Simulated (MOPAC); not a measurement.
# PM7 run of CH5BClNO (SMILES NB(Cl)CO)

What is the vertical ionisation energy of CH5BClNO at PM7? 

The calculation is run with MOPAC 23.2.5.

3 further runs of the same task are left out: 1 that didn't finish, 2 set aside as unsound or not needed.

### 1 The structure to begin with

The species is CH5BClNO (10 atoms), meant as a singlet with charge 0. As SMILES, `NB(Cl)CO`. The shape was relaxed beforehand at PM7. This is a higher conformer, about 10 kJ/mol above the lowest found by a separate search.

Bond lengths: N1–B2 1.373 Å, B2–Cl3 1.753 Å, B2–C4 1.625 Å, C4–O5 1.407 Å, N1–H6 1.002 Å, N1–H7 0.999 Å, C4–H8 1.103 Å, C4–H9 1.103 Å, O5–H10 0.981 Å. Some angles: N1–B2–Cl3 122.3°, N1–B2–C4 123.0°, Cl3–B2–C4 114.8°, B2–C4–O5 109.6°, B2–N1–H6 123.9°, B2–N1–H7 124.3°, B2–C4–H8 112.8°, B2–C4–H9 111.4°, O5–C4–H8 103.0°, O5–C4–H9 110.7°.

### 2 Vibrational wavenumbers at PM7

input.mop reads:

```
PM7 THERMO FORCE AUX(PRECISION=6) T=10M THREADS=1
PM7 frequencies

N     -1.485125 1     0.619975 1     0.403118 1
B     -0.123334 1     0.522519 1     0.256688 1
Cl     0.983099 1     1.649193 1     1.018243 1
C      0.589404 1    -0.630570 1    -0.639114 1
O      1.440387 1    -1.401952 1     0.174002 1
H     -1.939450 1     1.320270 1     0.956577 1
H     -2.142085 1    -0.009483 1    -0.010430 1
H     -0.126557 1    -1.375113 1    -1.027363 1
H      1.148397 1    -0.194838 1    -1.483733 1
H      2.210217 1    -0.876295 1     0.479732 1
```

Command:

```console
$ mopac input.mop
```

input.out:

```text
MOPAC v23.2.5
PM7 CALCULATION RESULTS
[...]
           Empirical Formula: C H5 N O B Cl  =    10 atoms
      MOLECULAR POINT GROUP   :   C1
[...]
 DIPOLE           X         Y         Z       TOTAL
 POINT-CHG.    -2.812    -0.784    -1.620     3.339
 HYBRID        -0.410     0.277     0.221     0.542
 SUM           -3.222    -0.508    -1.399     3.549
          GRADIENT NORM =   0.08902
[...]
          ZERO POINT ENERGY      41.902 KCAL/MOL
[...]
 FREQUENCY            34.02         C  4 -- O  5         +36.2% (999.0%)      0.0%
[...]
 FREQUENCY           171.07         C  4 -- O  5         +24.5% (195.8%)      0.0%
[...]
 FREQUENCY          2701.27         C  4 -- H  8         +63.2% ( 78.2%)     98.2%
[...]
 FREQUENCY          2765.83         N  1 -- H  6         +59.2% ( 78.8%)     98.9%
[...]
 FREQUENCY          2809.59         O  5 -- H 10         +94.5% ( 97.2%)     99.0%
[...]
 FREQUENCY          2815.84         N  1 -- H  7         +57.0% ( 74.3%)     98.3%
[...]
   TEMP. (K)   PARTITION FUNCTION   H.O.F.    ENTHALPY  HEAT CAPACITY ENTROPY
                                   KCAL/MOL   CAL/MOLE    CAL/K/MOL  CAL/K/MOL
 298.00  VIB.     0.3496D+02                  2260.5299    15.3929    14.6485
         ROT.     0.1585D+06                   888.2803     2.9808    26.7748
         INT.     0.5541D+07                  3148.8102    18.3737    41.4233
         TRA.     0.8715D+27                  1480.4672     4.9680    39.5097
         TOT.                     -111.150    4629.2774    23.3417    80.9330
 200.00  VIB.     0.1006D+02                   998.5432    10.3180     9.5805
         ROT.     0.8715D+05                   596.1613     2.9808    25.5861
[...]
           FORCE CONSTANT IN CARTESIAN COORDINATES (Millidynes/A)
    ATOM   CHEMICAL       X               Y               Z
   NUMBER   SYMBOL  FORCE CONSTANT  FORCE CONSTANT  FORCE CONSTANT
      1       N        9.137497        6.788357        1.306155
      2       B        7.821000        5.103523        1.428082
      3      Cl        1.308105        2.621766        0.123075
      4       C        6.353774        5.855325        6.665303
      5       O        4.281978        2.934254        4.571833
      6       H        2.107437        3.250754        0.256673
      7       H        2.115210        3.258852        0.244625
      8       H        1.770810        2.898859        0.721355
      9       H        1.676656        0.603963        3.015540
     10       H        2.572658        2.135226        0.720961
[...]
 * JOB ENDED NORMALLY *
[...]
```

Run time: 0.14 s. Hardware: 1 thread of Intel Xeon 6975P-C (Granite Rapids), shared host.

### 3 The doublet cation: the energy at PM7

calc.mop reads:

```
DOUBLET UHF DISP 1SCF CHARGE=1 PM7 THREADS=1 AUX(PRECISION=6)
CH5BClNO energy

N     -1.485125 +1     0.619975 +1     0.403118 +1
B     -0.123334 +1     0.522519 +1     0.256688 +1
Cl     0.983099 +1     1.649193 +1     1.018243 +1
C      0.589404 +1    -0.630570 +1    -0.639114 +1
O      1.440387 +1    -1.401952 +1     0.174002 +1
H     -1.939450 +1     1.320270 +1     0.956577 +1
H     -2.142085 +1    -0.009483 +1    -0.010430 +1
H     -0.126557 +1    -1.375113 +1    -1.027363 +1
H      1.148397 +1    -0.194838 +1    -1.483733 +1
H      2.210217 +1    -0.876295 +1     0.479732 +1
```

Command:

```console
$ mopac calc.mop
```

calc.out:

```text
MOPAC v23.2.5
PM7 CALCULATION RESULTS
[...]
           Empirical Formula: C H5 N O B Cl  =    10 atoms
      MOLECULAR POINT GROUP   :   C1
[...]
     SCF FIELD WAS ACHIEVED
[...]
                              SUM =        107.47404 KCAL/MOL = FINAL HEAT OF FORMATION
          TOTAL ENERGY            =       -988.37963 EV
          ELECTRONIC ENERGY       =      -3054.58621 EV
          CORE-CORE REPULSION     =       2066.20657 EV
          COSMO AREA              =        119.56 SQUARE ANGSTROMS
          COSMO VOLUME            =        106.30 CUBIC ANGSTROMS
          IONIZATION POTENTIAL    =         15.409454 EV
          ALPHA SOMO LUMO (EV)    =        -15.422 -5.861
          BETA  SOMO LUMO (EV)    =        -15.409 -9.040
          NO. OF ALPHA ELECTRONS  =         15
          NO. OF BETA  ELECTRONS  =         14
          MOLECULAR WEIGHT        =         93.3196         POINT GROUP:  C1
[...]
                             CARTESIAN COORDINATES
   1    N       -1.485125000     0.619975000     0.403118000
   2    B       -0.123334000     0.522519000     0.256688000
   3   Cl        0.983099000     1.649193000     1.018243000
   4    C        0.589404000    -0.630570000    -0.639114000
   5    O        1.440387000    -1.401952000     0.174002000
   6    H       -1.939450000     1.320270000     0.956577000
   7    H       -2.142085000    -0.009483000    -0.010430000
   8    H       -0.126557000    -1.375113000    -1.027363000
   9    H        1.148397000    -0.194838000    -1.483733000
  10    H        2.210217000    -0.876295000     0.479732000
           Empirical Formula: C H5 N O B Cl  =    10 atoms
[...]
              NET ATOMIC CHARGES AND DIPOLE CONTRIBUTIONS
  ATOM NO.   TYPE          CHARGE      No. of ELECS.   s-Pop       p-Pop       d-Pop
    1          N          -0.430884        5.4309     1.51408     3.91681
    2          B           0.336582        2.6634     0.62382     2.03960
    3         Cl          -0.074854        7.0749     1.98950     5.08048     0.00487
    4          C          -0.227791        4.2278     1.14906     3.07873
    5          O           0.032280        5.9677     1.87471     4.09301
    6          H           0.317946        0.6821     0.68205
    7          H           0.295962        0.7040     0.70404
    8          H           0.205085        0.7949     0.79492
    9          H           0.227970        0.7720     0.77203
   10          H           0.317703        0.6823     0.68230
 DIPOLE           X         Y         Z       TOTAL
 POINT-CHG.    -1.563    -3.605    -2.501     4.658
 HYBRID        -0.128    -0.420    -0.143     0.461
 SUM           -1.691    -4.025    -2.644     5.104
[...]
                    (S**2)  =    0.754309
[...]
 * JOB ENDED NORMALLY *
[...]
```

Run time: 0.04 s. Hardware: 1 thread of Intel Xeon 6975P-C (Granite Rapids), shared host.

### 4 Summary of results

Level: PM7.

| quantity | value |
| --- | --- |
| run 2, PM7: heat of formation | -111.1 kcal/mol |
| run 2, PM7: lowest harmonic wavenumber | 34 cm⁻¹ |
| run 2, PM7: highest harmonic wavenumber | 2816 cm⁻¹ |
| run 2, PM7: zero-point energy | 175.3 kJ/mol |
| doublet cation: total energy | -36.32228 Eh |
| doublet cation: HOMO energy (over α and β) | -15.41 eV |
| doublet cation: LUMO energy (over α and β) | -9.04 eV |
| doublet cation: dispersion energy | -2.28 kJ/mol |
| doublet cation: heat of formation | 107.5 kcal/mol |
| doublet cation: ⟨S²⟩ | 0.754 |
| vertical ionisation energy (to the doublet cation) | 9.480 eV |

**Reading.** The vertical ionisation energy comes to 9.48 eV (915 kJ/mol). All 24 modes (run 2, PM7) are real, so the shape is a minimum at this level.
